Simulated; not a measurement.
# GdAg: how the settings move a single-point run

Question: which choices in the input matter for GdAg?

Method: reference: DFT, PBE, PAW with the program's default frozen-core files, scalar-relativistic.

**1. The system as given**

It takes space group Pm-3m (No. 221, cubic). Conventional cell: a = 3.653 Å, b = 3.653 Å, c = 3.653 Å, α = 90.00°, β = 90.00°, γ = 90.00°. Gd (site symmetry m-3m) is surrounded by 8 Ag at 3.16 Å. Ag (site symmetry m-3m) is surrounded by 8 Gd at 3.16 Å.

Coordinates:

```cif
data_structure
_symmetry_space_group_name_H-M 'P 1'
_symmetry_Int_Tables_number 1
_cell_length_a 3.6530
_cell_length_b 3.6530
_cell_length_c 3.6530
_cell_angle_alpha 90.000
_cell_angle_beta 90.000
_cell_angle_gamma 90.000
_cell_volume 48.75
loop_
_atom_site_label
_atom_site_type_symbol
_atom_site_fract_x
_atom_site_fract_y
_atom_site_fract_z
_atom_site_occupancy
Gd1 Gd 0.50000 0.50000 0.50000 1
Ag1 Ag 0.00000 0.00000 0.00000 1
```

**2. Reference**

input.yaml

```yaml
crystal:
  lattice:
    - [3.653, 0.0, 0.0]
    - [0.0, 3.653, 0.0]
    - [0.0, 0.0, 3.653]
  atoms:
    - { symbol: Gd, position: [0.5, 0.5, 0.5], spin: 7.0, spin_axis: [1.0, 0.0, 0.0] }
    - { symbol: Ag, position: [0.0, 0.0, 0.0] }
magnetization:
  noncollinear: true
  spin_spiral: { q: [0.0, 0.0, 0.0] }
kpoints:
  mp_grid: { grid: [8, 8, 8] }
scf:
  occupations: { method: fermi_dirac, width: 0.1 }
hamiltonian:
  xc: pbe
  pseudopotentials: { kind: paw }
output:
  eigenvalues: false
```

Command:

```sh
dft run input.yaml --threads 2 --pin off --max-ram 4096MiB --backend cpu --events-out ev --progress --plain --runs-dir out
```

**3. Changed: starting moments, lock_directions true**

input.yaml, as its differences from that of step 2:

```diff
@@ -6,3 +6,3 @@
   atoms:
-    - { symbol: Gd, position: [0.5, 0.5, 0.5], spin: 7.0, spin_axis: [1.0, 0.0, 0.0] }
+    - { symbol: Gd, position: [0.5, 0.5, 0.5], spin: 7.0, spin_axis: [0.5, 0.0, 0.8660254] }
     - { symbol: Ag, position: [0.0, 0.0, 0.0] }
@@ -11,2 +11,3 @@
   spin_spiral: { q: [0.0, 0.0, 0.0] }
+  spin_locking: { lock_directions: true }
 kpoints:
```

What does the calculation give? Wanted: for each run, ending; energy change; abs. moment.

As calculated:

| run | ending | energy change | abs. moment (μB) | cycles | time |
| --- | --- | --- | --- | --- | --- |
| reference | converged | 0 | 7.15 | 20 | 28 s |
| 1: starting moments, lock_directions true | converged | 0.0 meV/atom | 7.15 | 18 | 6.2 min |

Residual by cycle in the longest SCF loop of each run; runs are numbered as in the table. The quantity is the density residual dr2, in eV.

```
cycle  reference    run 1
    1       3.48     3.48
    3       1.17     9.65
    4      0.715     0.95
    6     0.0604    0.263
    7     0.0668  0.00166
    9    0.00465  0.00102
   10      0.146  0.00474
   12     0.0146   5.2e-5
   13    0.00233   2.5e-5
   15     2.7e-6   9.9e-9
   16     5.7e-7  7.8e-10
   18    9.7e-10        -
```

**Reading.** The changed input (spin start) leaves the energy the same to the digits printed. Cost: 18 SCF cycles against 20, 6.2 min against 28 s.

Hardware used for the timed runs behind this: 2 threads of Arm Neoverse V1. The hosts were shared with other jobs. The program was a development build.
